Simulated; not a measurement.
# Mg2I: one candidate of a structure search

The task: take a trial cell of Mg2I to zero force and stress.

Method: DFT PBE, scalar-relativistic, plane waves, PAW.

## (1) The starting structure

It takes space group P4/mmm (No. 123, tetragonal). The conventional cell has a = 4.178 Å, b = 4.178 Å, c = 4.786 Å, α = 90.00°, β = 90.00°, γ = 90.00°. Mg (site symmetry mmm) has 2 I at 2.09 Å as nearest neighbours. I (site symmetry 4/mmm) has 4 Mg at 2.09 Å as nearest neighbours.

As a file:

```cif
data_structure
_symmetry_space_group_name_H-M 'P 1'
_symmetry_Int_Tables_number 1
_cell_length_a 4.1777
_cell_length_b 4.1777
_cell_length_c 4.7862
_cell_angle_alpha 90.000
_cell_angle_beta 90.000
_cell_angle_gamma 90.000
_cell_volume 83.53
loop_
_atom_site_label
_atom_site_type_symbol
_atom_site_fract_x
_atom_site_fract_y
_atom_site_fract_z
_atom_site_occupancy
Mg1 Mg 0.00000 0.50000 0.00000 1
Mg2 Mg 0.50000 0.00000 0.00000 1
I1 I 0.50000 0.50000 0.00000 1
```

The cell is invented: random cell by space group and Wyckoff sites (P4/mmm, No. 123). Its size is a rough estimate.

## (2) Probe: one point on a coarse mesh

The input, input.yaml:

```yaml
crystal:
  lattice:
    - [4.17768643, 0.0, 0.0]
    - [0.0, 4.17768643, 0.0]
    - [0.0, 0.0, 4.78621148]
  atoms:
    - { symbol: Mg, position: [0.0, 0.5, 0.0] }
    - { symbol: Mg, position: [0.5, 0.0, 0.0] }
    - { symbol: I, position: [0.5, 0.5, 0.0] }
basis:
  ecutwfc: 420
kpoints:
  mp_grid: { grid: [4, 4, 4] }
hamiltonian:
  xc: pbe
scf:
  occupations: { method: gaussian, width: 0.1 }
  lower_state_search: "off"
output:
  forces: true
  stress: true
  eigenvalues: true
```

Run with:

```
$ dft run input.yaml --threads 1 --pin off --max-ram 2048MiB --backend cpu --events-out ev --progress --plain --runs-dir out
```

Standard output, shortened:

```text
[...]
SCF converged after 7 iterations
Free energy (F): -11348.239074 eV
[...]
E sigma→0 (E₀):  -11348.233616 eV
Entropy (-TS):   -0.010916 eV (-3.639 meV/atom)
Fermi energy:    7.947194 eV
[...]
--- Forces (eV/Å), atoms counted from 1 ---
  atom   1  Mg     0.00000000     0.00000000     0.00000000
  atom   2  Mg    -0.00000000    -0.00000000     0.00000000
  atom   3  I     -0.00000000    -0.00000000     0.00000000
[...]
--- Stress (GPa, compression-positive) ---
       81.629371       0.000000       0.000000
        0.000000      81.629371       0.000000
        0.000000       0.000000      -3.800758
  P = ⅓ Tr σ = 53.1527 GPa (531.527 kbar)
--- Band table (eV; the first three rows and the last of 18) ---
  k-point 0: bands = ["-70.6755", "-70.6690", "-41.9228", "-41.7592", "-41.5841", "-41.5841", "-41.5787", "-37.7814", "-37.7814", "-37.3114", "-37.3021", "-37.2358", "-37.2358", "-10.8336", "-0.2867", "-0.2867", "0.6336", "4.8078", "8.4136", "8.5845", "10.8522", "11.7708", "11.7708"]
[...]
```

Wall time 1.1 s (1 thread of Intel Xeon 6975P-C (Granite Rapids), shared host); peak memory 0.48 GiB.

The probe gives pressure 53.2 GPa, largest force 0.00 eV/Å, gap on this mesh none (metal). A cheap, loose relaxation comes first.

## (3) Coarse relaxation

Changes to input.yaml since step 2:

```diff
@@ -22 +22,6 @@
   eigenvalues: true
+relax:
+  adjacent_minimum: "off"
+  f_tol: 0.04
+  max_steps: 70
+  cell: { stress_tol: 0.4 }
```

Run with:

```
$ dft run input.yaml --threads 1 --pin off --max-ram 2048MiB --backend cpu --events-out ev --progress --plain --runs-dir out
```

Standard output:

```text
Warning: RAYON_NUM_THREADS=1 ignored (pool sized by the plan → 1); use --threads N
Engine: dft, x86_64-unknown-linux-gnu
Pseudopotentials: kind: paw
Pseudopotential: Mg, paw, valence charge 10, recommended cutoff 420 eV (normal), Mg.paw
Pseudopotential: I, paw, valence charge 17, recommended cutoff 420 eV (normal), I.paw
Functional definition: PBE
  parameter kappa = 0.804
  parameter beta = 0.06672455060314922
  exchange = pbe_x(kappa = kappa, mu = beta*pi^2/3)
  correlation = pbe_c(beta = beta)
Crystal: 3 atoms, lattice volume = 83.534 Å³
Basis set: ecut = 420 eV, 1631 PW (Γ), exchange–correlation on 60×60×64 points (8 copies of the dense FFT grid, shifted against one another)
Bands: 23, of which v1, the nominal top of the filled ones, is band 19 counted from 1 (18 counted from 0)
Symmetry: 16 space group operations
Space group: P4/mmm (ITA 123), of the structure as read, at distance tolerance 4.4e-5 Å
k-points: 18 of 64
Non-local potential: Mg, projectors of the file, l = 0: 3, l = 1: 2, l = 2: 1
Non-local potential: I, projectors of the file, l = 0: 2, l = 1: 2, l = 2: 2, l = 3: 2
PAW form: soft (Blöchl's): semilocal exchange-correlation on the pseudo side does not see the compensation charge
PAW one-centre angular grid: Mg, 110 points (default); XC on 64 Gauss nodes
PAW one-centre angular grid: I, 590 points (default); XC on 64 Gauss nodes
Initial density: superposition of atomic densities (neutral atoms: chi_scale 0, normalization atom), corrected by the library's trained network
Initial wavefunctions: pseudopotential atomic-orbital guess
Functional: x = pbe(κ = 0.804, μ = 0.2195149727645171), c = pbe(β = 0.06672455060314922)
SCF iter   1: F=—  HF=-11348.233893 eV  |F-HF|=—  |Δ(HF+E_count)|=         —  Δρ=7.70e-3  dr2=1.38e-1  ethr=1.77e-3  ⟨swp⟩=8.2  Hψ=2314  notcnv=0
preconditioner: auto → LDOS  [insulator: Δε(μ)=0.112 eV  Ē_g=8.044 eV  σ=0.100 eV  W_gap=0.57  n_scr=18 (ndim 8)  ℏωp=12.2 eV  f_vac=0.169  D(μ)=2.28/eV (n_scr^D=18)  ε∞_Penn≈3.3  β→1.0]
SCF iter   2: F=—  HF=-11348.227678 eV  |F-HF|=—  |Δ(HF+E_count)|=   6.21e-3  Δρ=3.50e-3  dr2=2.60e-2  ethr=3.73e-4  ⟨swp⟩=2.1  Hψ=662  notcnv=0  defer=5
SCF iter   3: F=—  HF=-11348.239124 eV  |F-HF|=—  |Δ(HF+E_count)|=   1.14e-2  Δρ=1.65e-3  dr2=3.68e-3  ethr=7.04e-5  ⟨swp⟩=2.4  Hψ=672  notcnv=0  defer=5
SCF iter   4: F=—  HF=-11348.238973 eV  |F-HF|=—  |Δ(HF+E_count)|=   1.51e-4  Δρ=5.12e-4  dr2=1.59e-4  ethr=9.96e-6  ⟨swp⟩=2.0  Hψ=743  notcnv=0  defer=5
SCF iter   5: F=—  HF=-11348.238952 eV  |F-HF|=—  |Δ(HF+E_count)|=   2.12e-5  Δρ=1.14e-4  dr2=1.25e-5  ethr=4.31e-7  ⟨swp⟩=2.0  Hψ=744  notcnv=0  defer=5
SCF iter   6: F=—  HF=-11348.239073 eV  |F-HF|=—  |Δ(HF+E_count)|=   1.22e-4  Δρ=3.01e-5  dr2=1.13e-6  ethr=3.39e-8  ⟨swp⟩=2.6  Hψ=686  notcnv=0  defer=5
SCF iter   7: F=-11348.239074 eV  HF=-11348.239074 eV  |F-HF|=4.48e-8  |Δ(HF+E_count)|=   8.34e-7  Δρ=7.06e-6  dr2=5.58e-8  ethr=2.70e-10  ⟨swp⟩=7.2  Hψ=2187  notcnv=0
SCF 1 converged in 7 iterations: F = -11348.239074 eV  dr2 = 5.58e-8
relax step   1: F+E_penalty+E_count = -11348.23907401 eV  Δ(F+E_penalty+E_count) = +0.000e0 eV  max|allowed force component| = 1.262e-28 eV/Å  Δτ_max = 0.0000 Å  P = +53.153 GPa  Ω = 83.534 Å³  (7 SCF iters, dr2 threshold 1.00e-7 eV, accepted)
Crystal: 3 atoms, lattice volume = 91.615 Å³
Basis set: ecut = 420 eV, 1799 PW (Γ), exchange–correlation on 60×60×64 points (8 copies of the dense FFT grid, shifted against one another)
Initial density: handed on by an earlier stage of this run
Initial wavefunctions: those handed on with the density
iter 1 solved again at ethr=7.96e-5 eV; its pass at ethr=3.10e-3 eV (dr2=2.95e-2 eV) is discarded
SCF iter   1: F=—  HF=-11351.756077 eV  |F-HF|=—  |Δ(HF+E_count)|=         —  Δρ=5.08e-3  dr2=3.02e-2  ethr=7.96e-5  ⟨swp⟩=1.6  Hψ=2679  notcnv=0
preconditioner: auto → LDOS  [insulator: Δε(μ)=0.308 eV  Ē_g=7.762 eV  σ=0.100 eV  W_gap=0.68  n_scr=18 (ndim 8)  ℏωp=11.6 eV  f_vac=0.059  D(μ)=2.22/eV (n_scr^D=18)  ε∞_Penn≈3.2  β→1.0]
SCF iter   2: F=—  HF=-11351.743022 eV  |F-HF|=—  |Δ(HF+E_count)|=   1.31e-2  Δρ=1.63e-3  dr2=2.33e-3  ethr=7.96e-5  ⟨swp⟩=3.0  Hψ=822  notcnv=0
SCF iter   3: F=—  HF=-11351.742918 eV  |F-HF|=—  |Δ(HF+E_count)|=   1.04e-4  Δρ=5.38e-4  dr2=2.81e-4  ethr=6.31e-6  ⟨swp⟩=2.0  Hψ=749  notcnv=0
SCF iter   4: F=—  HF=-11351.743144 eV  |F-HF|=—  |Δ(HF+E_count)|=   2.26e-4  Δρ=1.85e-4  dr2=5.07e-5  ethr=7.60e-7  ⟨swp⟩=2.0  Hψ=748  notcnv=0
SCF iter   5: F=—  HF=-11351.743134 eV  |F-HF|=—  |Δ(HF+E_count)|=   1.01e-5  Δρ=3.93e-5  dr2=3.29e-6  ethr=1.37e-7  ⟨swp⟩=2.0  Hψ=674  notcnv=0
SCF iter   6: F=-11351.743135 eV  HF=-11351.743135 eV  |F-HF|=9.01e-8  |Δ(HF+E_count)|=   1.14e-6  Δρ=1.22e-5  dr2=2.34e-7  ethr=8.11e-10  ⟨swp⟩=6.1  Hψ=2023  notcnv=0
SCF 2 converged in 6 iterations: F = -11351.743135 eV  dr2 = 2.34e-7
relax step   2: F+E_penalty+E_count = -11351.74313503 eV  Δ(F+E_penalty+E_count) = -3.504e0 eV  max|allowed force component| = 6.327e-30 eV/Å  Δτ_max = 0.0000 Å  P = +35.263 GPa  Ω = 91.615 Å³  energy of the carried Pulay correction = -9.109e-4 eV  (6 SCF iters, dr2 threshold 3.00e-7 eV, accepted)
Crystal: 3 atoms, lattice volume = 99.779 Å³
Basis set: ecut = 420 eV, 1943 PW (Γ), exchange–correlation on 60×60×64 points (8 copies of the dense FFT grid, shifted against one another)
iter 1 solved again at ethr=6.21e-5 eV; its pass at ethr=3.10e-3 eV (dr2=2.30e-2 eV) is discarded
SCF iter   1: F=—  HF=-11354.201491 eV  |F-HF|=—  |Δ(HF+E_count)|=         —  Δρ=4.07e-3  dr2=2.43e-2  ethr=6.21e-5  ⟨swp⟩=1.7  Hψ=2712  notcnv=0
preconditioner: auto → LDOS  [insulator: Δε(μ)=0.152 eV  Ē_g=7.339 eV  σ=0.100 eV  W_gap=0.66  n_scr=18 (ndim 8)  ℏωp=11.2 eV  f_vac=0.058  D(μ)=1.21/eV (n_scr^D=6)  ε∞_Penn≈3.3  β→1.0]
SCF iter   2: F=—  HF=-11354.192177 eV  |F-HF|=—  |Δ(HF+E_count)|=   9.31e-3  Δρ=1.43e-3  dr2=2.66e-3  ethr=6.21e-5  ⟨swp⟩=3.0  Hψ=870  notcnv=0
SCF iter   3: F=—  HF=-11354.191335 eV  |F-HF|=—  |Δ(HF+E_count)|=   8.42e-4  Δρ=3.67e-4  dr2=1.47e-4  ethr=7.18e-6  ⟨swp⟩=2.0  Hψ=727  notcnv=0
SCF iter   4: F=—  HF=-11354.191602 eV  |F-HF|=—  |Δ(HF+E_count)|=   2.67e-4  Δρ=1.17e-4  dr2=1.88e-5  ethr=3.98e-7  ⟨swp⟩=2.0  Hψ=736  notcnv=0
SCF iter   5: F=—  HF=-11354.191601 eV  |F-HF|=—  |Δ(HF+E_count)|=   1.27e-6  Δρ=3.26e-5  dr2=1.66e-6  ethr=5.07e-8  ⟨swp⟩=2.0  Hψ=712  notcnv=0
SCF iter   6: F=-11354.191601 eV  HF=-11354.191601 eV  |F-HF|=1.78e-10  |Δ(HF+E_count)|=   8.14e-9  Δρ=6.43e-6  dr2=4.85e-8  ethr=8.11e-10  ⟨swp⟩=8.0  Hψ=2003  notcnv=0
SCF 3 converged in 6 iterations: F = -11354.191601 eV  dr2 = 4.85e-8
relax step   3: F+E_penalty+E_count = -11354.19160088 eV  Δ(F+E_penalty+E_count) = -2.448e0 eV  max|allowed force component| = 4.207e-30 eV/Å  Δτ_max = 0.0000 Å  P = +23.261 GPa  Ω = 99.779 Å³  energy of the carried Pulay correction = -1.754e-3 eV  (6 SCF iters, dr2 threshold 3.00e-7 eV, accepted)
[... from here on, the SCF cycles and remarks between the steps are left out ...]
relax step   4: F+E_penalty+E_count = -11355.88927493 eV  Δ(F+E_penalty+E_count) = -1.698e0 eV  max|allowed force component| = 5.259e-30 eV/Å  Δτ_max = 0.0000 Å  P = +15.331 GPa  Ω = 108.034 Å³  energy of the carried Pulay correction = -2.537e-3 eV  (6 SCF iters, dr2 threshold 3.00e-7 eV, accepted)
relax step   5: F+E_penalty+E_count = -11357.06211991 eV  Δ(F+E_penalty+E_count) = -1.173e0 eV  max|allowed force component| = 3.497e-29 eV/Å  Δτ_max = 0.0000 Å  P = +9.404 GPa  Ω = 116.029 Å³  energy of the carried Pulay correction = -3.241e-3 eV  (7 SCF iters, dr2 threshold 3.00e-7 eV, accepted)
relax step   6: F+E_penalty+E_count = -11357.84590379 eV  Δ(F+E_penalty+E_count) = -7.838e-1 eV  max|allowed force component| = 3.187e-29 eV/Å  Δτ_max = 0.0000 Å  P = +4.724 GPa  Ω = 120.179 Å³  energy of the carried Pulay correction = -3.613e-3 eV  (7 SCF iters, dr2 threshold 3.00e-7 eV, accepted)
relax step   7: F+E_penalty+E_count = -11358.23215165 eV  Δ(F+E_penalty+E_count) = -3.862e-1 eV  max|allowed force component| = 4.444e-29 eV/Å  Δτ_max = 0.0000 Å  P = +1.019 GPa  Ω = 121.661 Å³  energy of the carried Pulay correction = -3.767e-3 eV  (7 SCF iters, dr2 threshold 3.00e-7 eV, accepted)
relax step   8: F+E_penalty+E_count = -11358.39343623 eV  Δ(F+E_penalty+E_count) = -1.613e-1 eV  max|allowed force component| = 6.311e-30 eV/Å  Δτ_max = 0.0000 Å  P = -0.567 GPa  Ω = 117.903 Å³  energy of the carried Pulay correction = -3.498e-3 eV  (6 SCF iters, dr2 threshold 3.00e-7 eV, accepted)
relax step   9: F+E_penalty+E_count = -11358.50973176 eV  Δ(F+E_penalty+E_count) = -1.163e-1 eV  max|allowed force component| = 1.045e-29 eV/Å  Δτ_max = 0.0000 Å  P = -0.784 GPa  Ω = 111.851 Å³  energy of the carried Pulay correction = -3.019e-3 eV  (6 SCF iters, dr2 threshold 3.00e-7 eV, accepted)
relax step  10: F+E_penalty+E_count = -11358.55528829 eV  Δ(F+E_penalty+E_count) = -4.556e-2 eV  max|allowed force component| = 8.415e-30 eV/Å  Δτ_max = 0.0000 Å  P = -0.289 GPa  Ω = 105.136 Å³  energy of the carried Pulay correction = -2.446e-3 eV  (7 SCF iters, dr2 threshold 3.00e-7 eV, accepted)
relax step  11: F+E_penalty+E_count = -11359.00864775 eV  Δ(F+E_penalty+E_count) = -4.534e-1 eV  max|allowed force component| = 8.415e-30 eV/Å  Δτ_max = 0.0000 Å  P = +4.938 GPa  Ω = 105.136 Å³  stress off target by 7.25e0 GPa  SCF on the basis re-selected at this cell (its energy is not comparable with the rows above)  (8 SCF iters)
relax step  12: F+E_penalty+E_count = -11359.20478232 eV  Δ(F+E_penalty+E_count) = -1.961e-1 eV  max|allowed force component| = 1.643e-29 eV/Å  Δτ_max = 0.0000 Å  P = +3.341 GPa  Ω = 111.239 Å³  energy of the carried Pulay correction = -3.858e-4 eV  (7 SCF iters, dr2 threshold 3.00e-7 eV, accepted)
relax step  13: F+E_penalty+E_count = -11359.39159414 eV  Δ(F+E_penalty+E_count) = -1.868e-1 eV  max|allowed force component| = 3.142e-29 eV/Å  Δτ_max = 0.0000 Å  P = +1.747 GPa  Ω = 119.148 Å³  energy of the carried Pulay correction = -1.138e-3 eV  (7 SCF iters, dr2 threshold 3.00e-7 eV, accepted)
relax step  14: F+E_penalty+E_count = -11359.47600088 eV  Δ(F+E_penalty+E_count) = -8.441e-2 eV  max|allowed force component| = 1.052e-29 eV/Å  Δτ_max = 0.0000 Å  P = +0.555 GPa  Ω = 130.531 Å³  energy of the carried Pulay correction = -2.339e-3 eV  (7 SCF iters, dr2 threshold 3.00e-7 eV, accepted)
relax step  15: F+E_penalty+E_count = -11359.48963011 eV  Δ(F+E_penalty+E_count) = -1.363e-2 eV  max|allowed force component| = 1.065e-29 eV/Å  Δτ_max = 0.0000 Å  P = -0.055 GPa  Ω = 138.692 Å³  energy of the carried Pulay correction = -3.098e-3 eV  (6 SCF iters, dr2 threshold 3.00e-7 eV, accepted)
Basis set: ecut = 420 eV, 2673 PW (Γ), exchange–correlation on 90×90×50 points (8 copies of the dense FFT grid, shifted against one another)
iter 1 solved again at ethr=8.59e-7 eV; its pass at ethr=3.10e-3 eV (dr2=3.18e-4 eV) is discarded
SCF iter   1: F=—  HF=-11359.469612 eV  |F-HF|=—  |Δ(HF+E_count)|=         —  Δρ=1.24e-3  dr2=1.58e-4  ethr=8.59e-7  ⟨swp⟩=3.1  Hψ=3205  notcnv=0
preconditioner: auto → LDOS  [metal: Δε(μ)=0.107 eV  Ē_g=5.252 eV  σ=0.100 eV  W_gap=0.46  n_scr=22 (ndim 8)  ℏωp=9.5 eV  f_vac=0.125  D(μ)=2.42/eV (n_scr^D=10)  β→1.0]
SCF iter   2: F=—  HF=-11359.497810 eV  |F-HF|=—  |Δ(HF+E_count)|=   2.82e-2  Δρ=1.09e-4  dr2=4.53e-5  ethr=4.28e-7  ⟨swp⟩=2.6  Hψ=696  notcnv=0
SCF iter   3: F=—  HF=-11359.497771 eV  |F-HF|=—  |Δ(HF+E_count)|=   3.89e-5  Δρ=6.32e-5  dr2=1.03e-5  ethr=1.23e-7  ⟨swp⟩=2.8  Hψ=749  notcnv=0
SCF iter   4: F=—  HF=-11359.497802 eV  |F-HF|=—  |Δ(HF+E_count)|=   3.14e-5  Δρ=2.68e-5  dr2=2.80e-6  ethr=2.79e-8  ⟨swp⟩=1.8  Hψ=440  notcnv=0
SCF iter   5: F=—  HF=-11359.497802 eV  |F-HF|=—  |Δ(HF+E_count)|=   1.74e-7  Δρ=5.80e-6  dr2=2.09e-7  ethr=7.57e-9  ⟨swp⟩=3.0  Hψ=761  notcnv=0
SCF iter   6: F=—  HF=-11359.497802 eV  |F-HF|=—  |Δ(HF+E_count)|=   8.06e-8  Δρ=2.22e-6  dr2=2.07e-8  ethr=5.65e-10  ⟨swp⟩=1.9  Hψ=471  notcnv=0
SCF iter   7: F=-11359.497802 eV  HF=-11359.497802 eV  |F-HF|=3.02e-10  |Δ(HF+E_count)|=   2.68e-9  Δρ=8.31e-7  dr2=1.22e-9  ethr=5.19e-12  ⟨swp⟩=4.8  Hψ=1934  notcnv=0
SCF 16 converged in 7 iterations: F = -11359.497802 eV  dr2 = 1.22e-9
relax step  16: F+E_penalty+E_count = -11359.49780190 eV  Δ(F+E_penalty+E_count) = -8.172e-3 eV  max|allowed force component| = 8.415e-30 eV/Å  Δτ_max = 0.0000 Å  P = +0.070 GPa  Ω = 138.692 Å³  stress off target by 1.86e-1 GPa  SCF on the basis re-selected at this cell (its energy is not comparable with the rows above)  (7 SCF iters)
basis re-selected at this cell: Δ(F+E_penalty+E_count) = -8.172e-3 eV, ΔP = +0.125 GPa vs the last step (what re-selecting the basis moved, of the pressure what is left beyond the Pulay correction that the steps carried, after the strain that the cell walked since its last selection, with what the two solves' SCF thresholds leave and, on support functions, any second-order correction that the steps lacked; it is no measure of the basis error at this ecutwfc). The dense FFT grid was sized anew with the basis: this SCF ran on 45×45×25 points, the steps before it on 40×40×24, so part of this shift can come from that change (see relax.cell in the input reference). This SCF's stress stands 1.86e-1 GPa from its target on what of the cell is left free (relax.cell.stress_tol is 4.00e-1 GPa) and its largest allowed force component is 8.41e-30 eV/Å (relax.f_tol is 4.00e-2 eV/Å): within both
SCF converged after 7 iterations
Free energy (F): -11359.497802 eV
Harris-Foulkes:  -11359.497802 eV  (|F-HF|=3.02e-10)
Internal energy: -11359.485633 eV  (E = F + TS)
E sigma→0 (E₀):  -11359.491717 eV
Entropy (-TS):   -0.012169 eV (-4.056 meV/atom)
Fermi energy:    2.925031 eV
--- Per-component energies (eV) ---
  E_band       = -1233.173854
  E_kinetic    = 335.933784
  E_local      = -6530.562603  (includes V_loc(G=0)·N_el)
  E_nonlocal   = 102.402747
  E_hartree    = 2767.208776
  E_xc         = -181.873282
  E_vxc        = -197.890375  (∫ρ·V_xc dr)
  E_paw        = -5403.324133  (= ΣΔE_a)
  E_vpaw       = -477.475740  (= ΣTr[D̂ρ^β])
  E_aug_tail   = -0.000006  (compensation charges beyond the density's cutoff)
  E_ewald      = -2449.270916
  E_smearing   = -0.012169  (= −TS)
  E_closure    = -0.000000  (closes the sum)
  Σ components = -11359.497802   (vs F -11359.497802, Δ=0.00e0)
--- Forces (eV/Å), atoms counted from 1 ---
  atom   1  Mg     0.00000000     0.00000000     0.00000000
  atom   2  Mg    -0.00000000     0.00000000     0.00000000
  atom   3  I     -0.00000000     0.00000000     0.00000000
  max |Σ_I F_I| component: 2.52e-29 eV/Å
--- Stress (GPa, compression-positive) ---
        0.186172       0.000000       0.000000
        0.000000       0.186172       0.000000
        0.000000       0.000000      -0.161228
  P = ⅓ Tr σ = 0.0704 GPa (0.704 kbar)
--- Band table (eV; the first three rows and the last of 18) ---
  k-point 0: bands = ["-74.0357", "-74.0357", "-42.7624", "-42.7607", "-42.6564", "-42.6564", "-42.6273", "-40.8187", "-40.8187", "-40.7853", "-40.7853", "-40.7811", "-40.7811", "-10.6980", "-1.4441", "-1.4441", "0.0830", "1.2429", "1.8078", "5.1344", "5.1344", "6.5685", "6.8341"]
  k-point 1: bands = ["-74.0357", "-74.0356", "-42.7624", "-42.7607", "-42.6570", "-42.6570", "-42.6248", "-40.8186", "-40.8186", "-40.7868", "-40.7867", "-40.7810", "-40.7810", "-10.4440", "-1.1263", "-1.1263", "-0.3385", "0.9745", "1.9251", "5.6416", "5.6416", "6.2692", "7.1303"]
  k-point 2: bands = ["-74.0356", "-74.0356", "-42.7623", "-42.7606", "-42.6575", "-42.6575", "-42.6223", "-40.8185", "-40.8185", "-40.7882", "-40.7882", "-40.7809", "-40.7809", "-10.1527", "-1.6267", "-0.7436", "-0.7436", "2.4047", "3.5922", "3.6023", "4.3639", "6.0527", "6.0527"]
  k-point 17: bands = ["-74.0356", "-74.0356", "-42.7625", "-42.7606", "-42.6575", "-42.6575", "-42.6224", "-40.8186", "-40.8184", "-40.7882", "-40.7882", "-40.7810", "-40.7805", "-10.1276", "-1.4979", "-1.1367", "-1.1367", "3.2314", "3.2314", "4.2511", "5.1473", "5.1473", "5.9330"]
--- Relaxed structure (14 steps of the walk, 14 accepted, 2 SCFs on fresh bases) ---
  F+E_penalty+E_count = -11359.49780190 eV   max|allowed force component| = 8.415e-30 eV/Å   (the final SCF, on the basis selected at the relaxed cell)
  cell:  # Å, volume = 138.6922 Å³
    - [6.159723240024927, -4.417396463282833e-33, 0.0]
    - [-1.4724654877609443e-33, 6.159723240024927, 0.0]
    - [0.0, 0.0, 3.655354341391055]
  atoms:
    - { symbol: Mg, position: [2.6062007941334985e-34, 0.5, 0.0] }
    - { symbol: Mg, position: [0.5, 1.8679162157376366e-37, 0.0] }
    - { symbol: I, position: [0.5, 0.5, 0.0] }
```

It took 21 s on 1 thread of Intel Xeon 6975P-C (Granite Rapids), shared host; peak memory 0.57 GiB.

Step by step:

| step | E - E(step 1) (eV/cell) | largest force component (eV/Å) | pressure (GPa) | volume (Å³) |
| --- | --- | --- | --- | --- |
| 1 | 0.0000 | 0.0000 | 53.15 | 83.53 |
| 2 | -3.5041 | 0.0000 | 35.26 | 91.61 |
| 3 | -5.9525 | 0.0000 | 23.26 | 99.78 |
| 4 | -7.6502 | 0.0000 | 15.33 | 108.03 |
| 5 | -8.8230 | 0.0000 | 9.40 | 116.03 |
| 6 | -9.6068 | 0.0000 | 4.72 | 120.18 |
| 7 | -9.9931 | 0.0000 | 1.02 | 121.66 |
| 8 | -10.1544 | 0.0000 | -0.57 | 117.90 |
| 9 | -10.2707 | 0.0000 | -0.78 | 111.85 |
| 10 | -10.3162 | 0.0000 | -0.29 | 105.14 |
| 11 | -10.7696 | 0.0000 | 4.94 | 105.14 |
| 12 | -10.9657 | 0.0000 | 3.34 | 111.24 |
| 13 | -11.1525 | 0.0000 | 1.75 | 119.15 |
| 14 | -11.2369 | 0.0000 | 0.55 | 130.53 |
| 15 | -11.2506 | 0.0000 | -0.05 | 138.69 |
| 16 | -11.2587 | 0.0000 | 0.07 | 138.69 |

Step 1 is the start. Steps 11, 16 each repeat the geometry before them on a plane-wave basis chosen anew, so the energy can jump there without any move.

|  | before | after | change |
| --- | --- | --- | --- |
| a (Å) | 4.178 | 6.160 | +47.4 % |
| b (Å) | 4.178 | 6.160 | +47.4 % |
| c (Å) | 4.786 | 3.655 | -23.6 % |
| volume (Å³/atom) | 27.84 | 46.23 | +66.0 % |
| shortest distance (Å) | 2.089 | 3.080 | +47.4 % |
| space group (0.01 Å) | P4/mmm | P4/mmm | same |

Forces and stress were held to the start's 16 operations: a distortion of lower symmetry was not tested.

(Continued in part 2 of 2.)
